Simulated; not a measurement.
# ZrCl4: the cost of one run

Program: an electronic-structure code. Level of theory: DFT, PBE, plane-wave PAW, default files, scalar-relativistic, as far as a step names no other. These are calculated values, not measurements.

**1. The starting structure**

The structure is cubic, space group Pa-3 (No. 205). Conventional cell: a = 10.320 Å, b = 10.320 Å, c = 10.320 Å, α = 90.00°, β = 90.00°, γ = 90.00°. Around Zr (site symmetry 3) lie 4 Cl at 2.22 Å. Cl (site symmetry 3) is surrounded by 1 Zr at 2.22 Å. Around Cl (site symmetry 1) lie 1 Zr at 2.22 Å.

Structure file:

```cif
data_structure
_symmetry_space_group_name_H-M 'Pa-3'
_symmetry_Int_Tables_number 205
_cell_length_a 10.3200
_cell_length_b 10.3200
_cell_length_c 10.3200
_cell_angle_alpha 90.000
_cell_angle_beta 90.000
_cell_angle_gamma 90.000
_cell_volume 1099.10
loop_
_atom_site_label
_atom_site_type_symbol
_atom_site_symmetry_multiplicity
_atom_site_Wyckoff_symbol
_atom_site_fract_x
_atom_site_fract_y
_atom_site_fract_z
_atom_site_occupancy
Zr1 Zr 8 c 0.12900 0.12900 0.12900 1
Cl1 Cl 8 c 0.25300 0.25300 0.25300 1
Cl2 Cl 24 d 0.00900 0.00100 0.25300 1
```

**2. Single point at the given positions**

input.yaml reads:

```yaml
crystal:
  lattice:
    - [10.32, 0.0, 0.0]
    - [0.0, 10.32, 0.0]
    - [0.0, 0.0, 10.32]
  atoms:
    - { symbol: Zr, position: [0.129, 0.129, 0.129] }
    - { symbol: Zr, position: [0.371, 0.871, 0.629] }
    - { symbol: Zr, position: [0.629, 0.371, 0.871] }
    - { symbol: Zr, position: [0.871, 0.629, 0.371] }
    - { symbol: Zr, position: [0.871, 0.871, 0.871] }
    - { symbol: Zr, position: [0.629, 0.129, 0.371] }
    - { symbol: Zr, position: [0.371, 0.629, 0.129] }
    - { symbol: Zr, position: [0.129, 0.371, 0.629] }
    - { symbol: Cl, position: [0.253, 0.253, 0.253] }
    - { symbol: Cl, position: [0.247, 0.747, 0.753] }
    - { symbol: Cl, position: [0.753, 0.247, 0.747] }
    - { symbol: Cl, position: [0.747, 0.753, 0.247] }
    - { symbol: Cl, position: [0.747, 0.747, 0.747] }
    - { symbol: Cl, position: [0.753, 0.253, 0.247] }
    - { symbol: Cl, position: [0.247, 0.753, 0.253] }
    - { symbol: Cl, position: [0.253, 0.247, 0.753] }
    - { symbol: Cl, position: [0.009, 0.001, 0.253] }
    - { symbol: Cl, position: [0.491, 0.999, 0.753] }
    - { symbol: Cl, position: [0.509, 0.499, 0.747] }
    - { symbol: Cl, position: [0.991, 0.501, 0.247] }
    - { symbol: Cl, position: [0.253, 0.009, 0.001] }
    - { symbol: Cl, position: [0.753, 0.491, 0.999] }
    - { symbol: Cl, position: [0.747, 0.509, 0.499] }
    - { symbol: Cl, position: [0.247, 0.991, 0.501] }
    - { symbol: Cl, position: [0.001, 0.253, 0.009] }
    - { symbol: Cl, position: [0.999, 0.753, 0.491] }
    - { symbol: Cl, position: [0.499, 0.747, 0.509] }
    - { symbol: Cl, position: [0.501, 0.247, 0.991] }
    - { symbol: Cl, position: [0.991, 0.999, 0.747] }
    - { symbol: Cl, position: [0.509, 0.001, 0.247] }
    - { symbol: Cl, position: [0.491, 0.501, 0.253] }
    - { symbol: Cl, position: [0.009, 0.499, 0.753] }
    - { symbol: Cl, position: [0.747, 0.991, 0.999] }
    - { symbol: Cl, position: [0.247, 0.509, 0.001] }
    - { symbol: Cl, position: [0.253, 0.491, 0.501] }
    - { symbol: Cl, position: [0.753, 0.009, 0.499] }
    - { symbol: Cl, position: [0.999, 0.747, 0.991] }
    - { symbol: Cl, position: [0.001, 0.247, 0.509] }
    - { symbol: Cl, position: [0.501, 0.253, 0.491] }
    - { symbol: Cl, position: [0.499, 0.753, 0.009] }
kpoints:
  mp_grid: { grid: [3, 3, 3] }
scf:
  occupations: { method: fermi_dirac, width: 0.02 }
hamiltonian:
  xc: pbe
  pseudopotentials: { kind: paw }
output:
  forces: true
  stress: true
  populations: true
  efg:
    quadrupole_moments_barn: { Zr: -0.176, Cl: -0.08112 }
    contact_densities: true
```

Run with:

```
> dft run input.yaml --threads 1 --pin off --max-ram 3072MiB --backend cpu --events-out ev --progress --plain --runs-dir out
```

**Question.** How long does this run take on 1 thread of Intel Xeon 6975P-C (Granite Rapids), shared host, and how much memory does it need?

About 57 s, with a peak of 1.8 GiB.
